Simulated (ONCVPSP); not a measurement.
**Gadolinium: generating and testing an ONCV potential**

Do these settings give a usable potential? It is generated, then checked for transferability, scattering, ghosts and hardness.

Program: ONCVPSP 4.0.1.1 (patched build). Reference atom: PBEsol, scalar-relativistic, spherical and spin-unpolarised. All values are calculated.

### Step 1. The design

The settings as typed:

```json
{"element": "gadolinium (Gd, Z = 64)", "type": "optimised norm-conserving Vanderbilt (ONCV)", "frozen core": "[Kr] 4d10", "valence charge": "18", "reference configuration": "4f7 5s2 5p6 (charge +3)", "partial waves": "5s: rc 1.70 bohr, ncon 3, nbas 8, qcut 6.7 1/bohr, 2 projectors, debl 2.3 Ha; 5p: rc 2.05 bohr, ncon 5, nbas 8, qcut 8.4 1/bohr, 2 projectors, debl 1.7 Ha; d scattering state at 0.33 Ha: rc 1.75 bohr, ncon 4, nbas 9, qcut 6.5 1/bohr, 2 projectors, debl 3.8 Ha; 4f: rc 0.90 bohr, ncon 4, nbas 8, qcut 16.5 1/bohr, 2 projectors, debl 0.8 Ha", "local potential": "polynomial inside 0.80 bohr (lpopt 4, dvloc0 0 Ha)", "core correction": "Teter function, fcfact 3.75, rcfact 1.45"}
```

The nodes and maxima of the atom's own shells, from an earlier all-electron run, set the scale for the radii.

All-electron outer shells of the reference configuration (PBEsol, scalar-relativistic, ld1.x):

```json
{"shell": "5p", "level (eV)": "-51.88", "outermost node (bohr)": "0.70", "outermost maximum (bohr)": "1.35"}
{"shell": "4f", "level (eV)": "-33.74", "outermost node (bohr)": "–", "outermost maximum (bohr)": "0.56"}
{"shell": "5d", "level (eV)": "-24.64", "outermost node (bohr)": "0.79", "outermost maximum (bohr)": "1.81"}
{"shell": "6s", "level (eV)": "-22.34", "outermost node (bohr)": "1.56", "outermost maximum (bohr)": "2.87"}
{"shell": "6p", "level (eV)": "-16.97", "outermost node (bohr)": "1.81", "outermost maximum (bohr)": "3.42"}
```

### Step 2. The generation run

Gd.dat

```
# ATOM AND REFERENCE CONFIGURATION
# atsym  z   nc   nv     iexc    psfile
  Gd 64.00    9    3  -116133      upf
#
#   n    l    f
    1    0    2.00
    2    0    2.00
    2    1    6.00
    3    0    2.00
    3    1    6.00
    3    2   10.00
    4    0    2.00
    4    1    6.00
    4    2   10.00
    4    3    7.00
    5    0    2.00
    5    1    6.00
#
# PSEUDOPOTENTIAL AND OPTIMIZATION
# lmax
    3
#
#   l,   rc,      ep,       ncon, nbas, qcut
    0    1.70    0.00    3    8    6.70
    1    2.05    0.00    5    8    8.40
    2    1.75    0.33    4    9    6.50
    3    0.90    0.00    4    8   16.50
#
# LOCAL POTENTIAL
# lloc, lpopt,  rc(5),   dvloc0
    4    4    0.80    0.00
#
# VANDERBILT-KLEINMAN-BYLANDER PROJECTORs
# l, nproj, debl
    0    2    2.30
    1    2    1.70
    2    2    3.80
    3    2    0.80
#
# MODEL CORE CHARGE
# icmod, fcfact, rcfact
    3    3.75    1.45
#
# LOG DERIVATIVE ANALYSIS
# epsh1, epsh2, depsh
   -4.00    5.00    0.02
#
# OUTPUT GRID
# rlmax, drl
    6.00    0.01
#
# TEST CONFIGURATIONS
# ncnf
    4
# nvcnf
#   n    l    f
    5
    4    3    7.00
    5    0    2.00
    5    1    6.00
    5    2    1.00
    6    0    2.00
#
    5
    4    3    7.00
    5    0    2.00
    5    1    6.00
    5    2    1.00
    6    0    1.00
#
    4
    4    3    7.00
    5    0    2.00
    5    1    6.00
    5    2    1.00
#
    5
    4    3    7.00
    5    0    1.00
    5    1    6.00
    5    2    1.00
    6    0    2.00
#
```

Run with:

```
oncvpsp.x < Gd.dat > Gd.out
```

The output, Gd.out (without the consistency checks and plot data):

```text
ONCVPSP  (Optimized Norm-Conservinng Vanderbilt PSeudopotential)
scalar-relativistic version 4.0.1.1, modified

#   n    l    f        energy (Ha)
    1    0    2.00    -1.8414813E+03
    2    0    2.00    -3.0483811E+02
    2    1    6.00    -2.7139886E+02
    3    0    2.00    -6.8287267E+01
    3    1    6.00    -5.7930016E+01
    3    2   10.00    -4.4254804E+01
    4    0    2.00    -1.4480929E+01
    4    1    6.00    -1.1066905E+01
    4    2   10.00    -6.3457607E+00
    4    3    7.00    -1.2401166E+00
    5    0    2.00    -2.7464671E+00
    5    1    6.00    -1.9065913E+00

Reference configufation results
  iterations    27
  all-electron total energy (Ha)   -1.12658604D+04

Begin loop to  construct optimized pseudo wave functions
and semi-local pseudopoentials for all angular momenta

WARNING wellstate: negative energy specified for n= 6 l=  0
WARNING scattering state with energy  0.25000000
WARNING will be used for the first projector

   Wellstate for l =  0  n =  7
     eigenvalue =   0.2500
     asymptotic potential =   0.7500
     half-point radius =  3.0356

Calculating optimized projector #   1

 for l=   0

    Fraction of norm inside rc  0.821201
    Optimizing pswf for qcut=   6.71 a_B^-1,  ecut=  22.50 Ha
    Residual kinetic energy error=  5.64D-06 Ha

    Energy error per electron        Cutoff
         Ha          eV             Ha
         0.01000     0.27211       13.07
         0.00100     0.02721       16.50
         0.00010     0.00272       19.30
         0.00001     0.00027       22.31

Calculating optimized projector #   2

 for l=   0

    Fraction of norm inside rc  0.035015
    Optimizing pswf for qcut=   6.71 a_B^-1,  ecut=  22.50 Ha
    Residual kinetic energy error=  4.67D-06 Ha

    Energy error per electron        Cutoff
         Ha          eV             Ha
         0.01000     0.27211       10.97
         0.00100     0.02721       15.44
         0.00010     0.00272       18.86
         0.00001     0.00027       21.78

WARNING wellstate: negative energy specified for n= 6 l=  1
WARNING scattering state with energy  0.25000000
WARNING will be used for the first projector

   Wellstate for l =  1  n =  7
     eigenvalue =   0.2500
     asymptotic potential =   0.7500
     half-point radius =  4.0510

Calculating optimized projector #   1

 for l=   1

    Fraction of norm inside rc  0.848860
    Optimizing pswf for qcut=   8.39 a_B^-1,  ecut=  35.19 Ha
    Residual kinetic energy error=  1.06D-07 Ha

    Energy error per electron        Cutoff
         Ha          eV             Ha
         0.01000     0.27211       16.27
         0.00100     0.02721       22.02
         0.00010     0.00272       26.30
         0.00001     0.00027       29.74

Calculating optimized projector #   2

 for l=   1

    Fraction of norm inside rc  0.058428
    Optimizing pswf for qcut=   8.39 a_B^-1,  ecut=  35.19 Ha
    Residual kinetic energy error=  3.91D-08 Ha

    Energy error per electron        Cutoff
         Ha          eV             Ha
         0.01000     0.27211       12.10
         0.00100     0.02721       19.32
         0.00010     0.00272       24.52
         0.00001     0.00027       28.57

WARNING wellstate: moderately localized bound state found for n= 5 l=  2
WARNING scattering state with energy  0.05000000
WARNING will be used for the first projector

   Wellstate for l =  2  n =  6
     eigenvalue =   0.0500
     asymptotic potential =   0.5500
     half-point radius =  3.0202

   Wellstate for l =  2  n =  8
     eigenvalue =   3.8500
     asymptotic potential =   4.3500
     half-point radius =  3.2445

Calculating optimized projector #   1

 for l=   2

    Fraction of norm inside rc  0.105780
    Optimizing pswf for qcut=   6.51 a_B^-1,  ecut=  21.19 Ha
    Residual kinetic energy error=  7.09D-06 Ha

    Energy error per electron        Cutoff
         Ha          eV             Ha
         0.01000     0.27211        6.37
         0.00100     0.02721        8.56
         0.00010     0.00272       13.63
         0.00001     0.00027       20.40

Calculating optimized projector #   2

 for l=   2

    Fraction of norm inside rc  0.046365
    Optimizing pswf for qcut=   6.51 a_B^-1,  ecut=  21.19 Ha
    Residual kinetic energy error=  5.12D-05 Ha

    Energy error per electron        Cutoff
         Ha          eV             Ha
         0.01000     0.27211        9.65
         0.00100     0.02721       12.00
         0.00010     0.00272       19.27
         0.00001     0.00027       36.81

WARNING wellstate: negative energy specified for n= 5 l=  3
WARNING scattering state with energy  0.25000000
WARNING will be used for the first projector

   Wellstate for l =  3  n =  5
     eigenvalue =   0.2500
     asymptotic potential =   0.7500
     half-point radius =  2.3271

Calculating optimized projector #   1

 for l=   3

    Fraction of norm inside rc  0.643384
    Optimizing pswf for qcut=  16.49 a_B^-1,  ecut= 136.00 Ha
    Residual kinetic energy error=  4.64D-04 Ha

    Energy error per electron        Cutoff
         Ha          eV             Ha
         0.01000     0.27211      114.72
         0.00100     0.02721      130.36
         0.00010     0.00272      293.33
         0.00001     0.00027      399.52

Calculating optimized projector #   2

 for l=   3

    Fraction of norm inside rc  0.044892
    Optimizing pswf for qcut=  16.49 a_B^-1,  ecut= 136.00 Ha
    Residual kinetic energy error=  7.58D-05 Ha

    Energy error per electron        Cutoff
         Ha          eV             Ha
         0.01000     0.27211       98.55
         0.00100     0.02721      118.71
         0.00010     0.00272      134.23
         0.00001     0.00027      197.41

Construct Vanderbilt / Kleinmman-Bylander projectors

B matrix Hermiticity error, ll=   0
   1   2   -2.6639E-04

  Orthonormal projector coefficients  1.7106E+01  1.3752E+00

B matrix Hermiticity error, ll=   1
   1   2   -1.7308E-04

  Orthonormal projector coefficients  1.4249E+01  1.1541E+00

B matrix Hermiticity error, ll=   2
   1   2   -1.4711E-04

  Orthonormal projector coefficients  1.0210E+01  1.0797E+00

B matrix Hermiticity error, ll=   3
   1   2    2.7669E-04

  Orthonormal projector coefficients -2.8309E+01 -8.2673E+00

Model core correction analysis
  based on d2Exc/dn_idn_j

d2excae - all-electron derivatives

   -2.050261D-02   -1.269990D-02   -9.801578D-03
   -1.269964D-02   -2.614666D-02   -2.357890D-02
   -9.801346D-03   -2.357881D-02   -2.442539D-02

d2excps - pseudofunction derivatives with no core correction

   -5.246585D-02   -1.878758D-02   -1.267592D-02
   -1.878765D-02   -2.880117D-02   -2.556624D-02
   -1.267591D-02   -2.556623D-02   -2.592266D-02

rms 2nd derivative error    1.120260E-02

rmatch, rhocmatch    0.9206   11.4316

Teter function model core charge with specified parameters

d2excps - pseudofunction derivatives with core correction

   -3.581483D-02   -1.396173D-02   -1.000503D-02
   -1.396163D-02   -2.382934D-02   -2.226267D-02
   -1.000486D-02   -2.226249D-02   -2.367344D-02

rms 2nd derivative error    5.240147E-03

Pseudoatom total energy -108.740277

Diagnostic tests using Vanderbilt-Kleinman-Bylander pseudopotentials
  1 or more projectors used as specified by nproj input data

   l    rcore       rmatch      e in        delta e   norm test  slope test

   0   1.7046704   1.7564278  -2.7464671   0.0000194   1.0001481   1.0001713
   0   1.7046704   1.7564278   0.2500000   0.0000466   1.0003498   1.0003498

   1   2.0520022   2.1143054  -1.9065913  -0.0000038   1.0000819   1.0000898
   1   2.0520022   2.1143054   0.2500000   0.0000148   1.0003645   1.0003645

   2   1.7564278   1.8097568   0.0500000   0.0000089   1.0001536   1.0001536
   2   1.7564278   1.8097568   3.8500000   0.0001192   1.0004493   1.0004493

   3   0.9041791   0.9316319  -1.2401166   0.0000952   1.0003326   1.0002263
   3   0.9041791   0.9316319   0.2500000  -0.0000189   1.0006352   1.0006352

 Testing for bound ghosts
   n   l    E NL Schr. Eq   E Basis Diag.   E Cutoff

       0                       -9.520730     90.55  WARNING - GHOST(-)
   1   0       -2.746448       -2.746464     90.55

   2   1       -1.906595       -1.906579     72.11

   3   2       -0.906678       -0.901956    144.37

   4   3       -1.240021       -1.225074    474.98

 Testing for highly-localized positive-energy ghosts
       l    <radius>/rc     E Basis Diag.   E Cutoff

       1        0.273067        1.267400     72.11  WARNING - GHOST(+)

       2        0.810595        8.373156    144.37  WARNING - GHOST(+)

Test configuration 0

   n   l     f        eae           eps        diff
   1   0  2.0000-1841.48125583
   2   0  2.0000 -304.83811028
   2   1  6.0000 -271.39885983
   3   0  2.0000  -68.28726683
   3   1  6.0000  -57.93001612
   3   2 10.0000  -44.25480413
   4   0  2.0000  -14.48092876
   4   1  6.0000  -11.06690527
   4   2 10.0000   -6.34576070
   4   3  7.0000   -1.24011664   -1.24002144    9.52D-05
   5   0  2.0000   -2.74646710   -2.74644773    1.94D-05
   5   1  6.0000   -1.90659129   -1.90659511   -3.82D-06

    Total energies and differences
      AE_ref= -1.12658604D+04  AE_tst= -1.12658604D+04  dif=  0.00D+00
      PS_ref= -1.08740277D+02  PS_tst= -1.08740277D+02  dif= -5.40D-13
      PSP excitation error=  5.40D-13

Test configuration 1

psatom: WARNING lschvkbb convergence error n,l,iter=   3   2  51
ea(ii),et,emin,emax -1.285633E-01 -1.157069E-01 -1.157069E-01 -1.157069E-01
run_config: WARNING for fully non-local PS atom, stg. 2
 WARNING no output for configuration 2

Test configuration 2

   n   l     f        eae           eps        diff
   1   0  2.0000-1840.78921676
   2   0  2.0000 -304.14575020
   2   1  6.0000 -270.70629258
   3   0  2.0000  -67.60039839
   3   1  6.0000  -57.24307135
   3   2 10.0000  -43.56706461
   4   0  2.0000  -13.79391505
   4   1  6.0000  -10.37946478
   4   2 10.0000   -5.65763261
   4   3  7.0000   -0.55436246   -0.55654011   -2.18D-03
   5   0  2.0000   -2.06258721   -2.06236876    2.18D-04
   5   1  6.0000   -1.23573325   -1.23518802    5.45D-04
   5   2  1.0000   -0.30995703   -0.31050042   -5.43D-04
   6   0  1.0000   -0.34166530   -0.34161059    5.47D-05

    Total energies and differences
      AE_ref= -1.12658604D+04  AE_tst= -1.12670305D+04  dif= -1.17D+00
      PS_ref= -1.08740277D+02  PS_tst= -1.09911340D+02  dif= -1.17D+00
      PSP excitation error=  1.01D-03

Test configuration 3

   n   l     f        eae           eps        diff
   1   0  2.0000-1841.06429095
   2   0  2.0000 -304.41909003
   2   1  6.0000 -270.97975132
   3   0  2.0000  -67.87287463
   3   1  6.0000  -57.51556492
   3   2 10.0000  -43.83959172
   4   0  2.0000  -14.06657003
   4   1  6.0000  -10.65217943
   4   2 10.0000   -5.93037262
   4   3  7.0000   -0.82668839   -0.82948478   -2.80D-03
   5   0  2.0000   -2.33525183   -2.33522896    2.29D-05
   5   1  6.0000   -1.50664037   -1.50617689    4.63D-04
   5   2  1.0000   -0.55634277   -0.55694576   -6.03D-04

    Total energies and differences
      AE_ref= -1.12658604D+04  AE_tst= -1.12665878D+04  dif= -7.27D-01
      PS_ref= -1.08740277D+02  PS_tst= -1.09468563D+02  dif= -7.28D-01
      PSP excitation error=  9.26D-04

Test configuration 4

   n   l     f        eae           eps        diff
   1   0  2.0000-1841.04155000
   2   0  2.0000 -304.38534029
   2   1  6.0000 -270.94700031
   3   0  2.0000  -67.82925093
   3   1  6.0000  -57.47212905
   3   2 10.0000  -43.79694285
   4   0  2.0000  -14.02516543
   4   1  6.0000  -10.61144143
   4   2 10.0000   -5.88963369
   4   3  7.0000   -0.77478707   -0.77822168   -3.43D-03
   5   0  1.0000   -2.25556038   -2.25770631   -2.15D-03
   5   1  6.0000   -1.40637630   -1.40719063   -8.14D-04
   5   2  1.0000   -0.41519047   -0.41574037   -5.50D-04
   6   0  2.0000   -0.39526026   -0.39533772   -7.75D-05

    Total energies and differences
      AE_ref= -1.12658604D+04  AE_tst= -1.12652412D+04  dif=  6.19D-01
      PS_ref= -1.08740277D+02  PS_tst= -1.08120017D+02  dif=  6.20D-01
      PSP excitation error= -1.02D-03
```

It took 9.6 s on 1 thread of Neoverse-N1, shared host.

The projector energies used in the s channel were -2.746, 0.250 Ha; the program set a typed value aside. The projector energies used in the p channel were -1.907, 0.250 Ha; the program set a typed value aside. The projector energies used in the d channel were 0.050, 3.850 Ha; the program set a typed value aside. The projector energies used in the f channel were -1.240, 0.250 Ha; the program set a typed value aside.

Partial waves on a coarse radial grid (AE all-electron, PS pseudo):

| r (bohr) | 5p AE | 5p PS |
| --- | --- | --- |
| 0.103 | 0.0567 | 0.0028 |
| 0.205 | 0.2869 | 0.0135 |
| 0.308 | -0.1362 | 0.0391 |
| 0.410 | -0.4491 | 0.0866 |
| 0.513 | -0.4506 | 0.1625 |
| 0.615 | -0.2408 | 0.2658 |
| 0.718 | 0.0509 | 0.3926 |
| 0.820 | 0.3330 | 0.5288 |
| 0.923 | 0.5694 | 0.6627 |
| 1.025 | 0.7426 | 0.7777 |
| 1.128 | 0.8577 | 0.8657 |
| 1.230 | 0.9206 | 0.9197 |
| 1.332 | 0.9424 | 0.9405 |
| 1.435 | 0.9329 | 0.9321 |
| 1.538 | 0.9005 | 0.9004 |
| 1.640 | 0.8529 | 0.8531 |
| 1.743 | 0.7952 | 0.7952 |
| 1.845 | 0.7327 | 0.7327 |
| 1.948 | 0.6676 | 0.6676 |
| 2.050 | 0.6037 | 0.6037 |
| 2.153 | 0.5414 | 0.5413 |
| 2.255 | 0.4829 | 0.4829 |
| 2.358 | 0.4280 | 0.4280 |
| 2.460 | 0.3780 | 0.3780 |
| 2.562 | 0.3325 | 0.3325 |
| 2.665 | 0.2911 | 0.2911 |

Densities times 4π (e/bohr³); a dash where the program caps the true core:

| r (bohr) | pseudo valence | true core | model core |
| --- | --- | --- | --- |
| 0.103 | 0.09906 | – | 42.07 |
| 0.308 | 17.78 | – | 36.2 |
| 0.513 | 38.89 | 152 | 26.69 |
| 0.718 | 18.75 | 49.92 | 16.7 |
| 0.923 | 11.05 | 11.23 | 8.72 |
| 1.128 | 7.821 | 2.29 | 3.692 |
| 1.332 | 5.315 | 0.4659 | 1.213 |
| 1.538 | 3.25 | 0.09465 | 0.2745 |
| 1.743 | 1.833 | 0.01969 | 0.03339 |
| 1.948 | 0.9835 | 0.004173 | 0.0004574 |
| 2.153 | 0.5107 | 0.0008946 | 0.0007807 |
| 2.358 | 0.2595 | 0.0001939 | 0.0005804 |
| 2.562 | 0.1304 | 4.27e-05 | 5.115e-05 |

### Step 3. The configuration tests of the same run

1 test gave no usable energy difference (4f7 5s2 5p6 5d1 6s2).

The tests as a table, with energies relative to 4f7 5s2 5p6.

```csv
valence configuration,charge,ΔE all-electron (eV),error AE − PS (meV)
4f7 5s2 5p6 5d1 6s1,+1,-31.839,+27
4f7 5s2 5p6 5d1,+2,-19.792,+25
4f7 5s1 5p6 5d1 6s2,+1,16.850,-28
```

### Step 4. Does it scatter like the atom?

Taken from the files of the generation run. The phase is arctan(r·R′/R) of the radial function R, unwrapped, with energies in Ha. A pole is an energy at which the radial function vanishes at the test radius. The pseudo phase is shifted by a multiple of π to meet the all-electron one at the reference energy. Levels narrower than the energy grid can be missing from the poles. The last column is the largest difference on the grid between −0.5 and +0.5 Ha.

| channel | radius (bohr) | reference (Ha) | poles AE | poles PS | window around the reference with phases within 0.05 rad (Ha) | largest difference near zero (rad) |
| --- | --- | --- | --- | --- | --- | --- |
| s | 1.73 | -2.75 | -1.65 | -1.65 | the whole range | 0.000 |
| p | 2.08 | -1.91 | -1.29, 4.98 | -1.30, 1.26 | below 1.1 | 0.000 |
| d | 1.78 | 0.05 | 1.58 | 1.58 | the whole range | 0.000 |
| f | 0.92 | -1.24 | 1.62 | 1.62 | the whole range | 0.000 |

Phases (rad) along the scan:

| E (Ha) | d AE | d PS | f AE | f PS |
| --- | --- | --- | --- | --- |
| -3.98 | 1.240 | 1.234 | 0.506 | 0.506 |
| -3.50 | 1.191 | 1.185 | 0.269 | 0.269 |
| -3.02 | 1.117 | 1.110 | -0.041 | -0.041 |
| -2.54 | 0.996 | 0.988 | -0.390 | -0.390 |
| -2.06 | 0.767 | 0.757 | -0.706 | -0.706 |
| -1.58 | 0.275 | 0.262 | -0.950 | -0.950 |
| -1.10 | -0.508 | -0.515 | -1.127 | -1.127 |
| -0.62 | -1.026 | -1.027 | -1.255 | -1.255 |
| -0.14 | -1.268 | -1.268 | -1.352 | -1.352 |
| 0.34 | -1.398 | -1.398 | -1.427 | -1.427 |
| 0.82 | -1.480 | -1.481 | -1.488 | -1.488 |
| 1.30 | -1.541 | -1.541 | -1.540 | -1.540 |
| 1.78 | -1.591 | -1.591 | -1.585 | -1.585 |
| 2.26 | -1.637 | -1.637 | -1.626 | -1.626 |
| 2.74 | -1.684 | -1.685 | -1.664 | -1.664 |
| 3.22 | -1.741 | -1.741 | -1.701 | -1.701 |
| 3.70 | -1.818 | -1.818 | -1.738 | -1.737 |
| 4.18 | -1.942 | -1.943 | -1.775 | -1.775 |
| 4.66 | -2.198 | -2.204 | -1.815 | -1.815 |

### Step 5. Convergence and ghost test

Read off the output, the cutoffs (Ha) at which the residual kinetic energy of the hardest occupied pseudo-wave falls to 1 and 0.1 mHa per electron: 130 Ha and 293 Ha.

The program's own ghost test: GHOST(-) flagged for s at -259.1 eV; GHOST(+) flagged for p at 34.5 eV, d at 227.8 eV.

Cutoff (Ha) at which the first wave of each channel reaches a given error (Ha per electron):

| error | s | p | d | f |
| --- | --- | --- | --- | --- |
| 1.0e-02 | 13.1 | 16.3 | 6.4 | 114.7 |
| 3.2e-03 | 15.0 | 19.3 | 7.5 | 122.1 |
| 1.0e-03 | 16.5 | 22.0 | 8.6 | 130.4 |
| 3.2e-04 | 18.2 | 24.4 | 9.7 | 155.5 |
| 1.0e-04 | 19.3 | 26.3 | 13.6 | 293.3 |
| 3.2e-05 | 20.5 | 28.3 | 17.8 | 332.7 |
| 1.0e-05 | 22.3 | 29.7 | 20.4 | 399.5 |

### Step 6. What came out

```
                                                quantity                                                                              value
  cutoffs for 1 and 0.1 mHa per electron, occupied waves                                                                  130 Ha and 293 Ha
                                            bound ghosts                                                                    s at -259.07 eV
                                          GHOST(+) flags                                                            p at 34 eV, d at 228 eV
                            largest test error (AE − PS)                                 -28 meV, for 4f7 5s1 5p6 5d1 6s2 (1 test unsolved)
largest phase difference near zero energy, channels read                                                                          0.000 rad
 rms error of d²Exc/dn², without and with the model core                                                                 11.20 and 5.24 mHa
                 projector energies reset by the program  s: -2.746, 0.250 Ha; p: -1.907, 0.250 Ha; d: 0.050, 3.850 Ha; f: -1.240, 0.250 Ha
```

**Reading.** A bound ghost (s) makes it unfit for use: electrons can fall into a state that the atom doesn't have. The worst unpolarised test, 4f7 5s1 5p6 5d1 6s2, is off by 28 meV on 16.9 eV; by total energies transferability rates as fair where solved. Of the tests 1 gave no usable energy difference, which is a warning in itself. It counts as very hard, with 130 Ha needed at the looser tolerance. At the looser tolerance the 4f wave is the slowest; 5p needs 22 Ha. Near zero energy the phases of the channels with partial waves agree within 0.001 rad. The program also flags highly localised states, GHOST(+) (p, d). These are tests on the free atom; a crystal test is still owed.
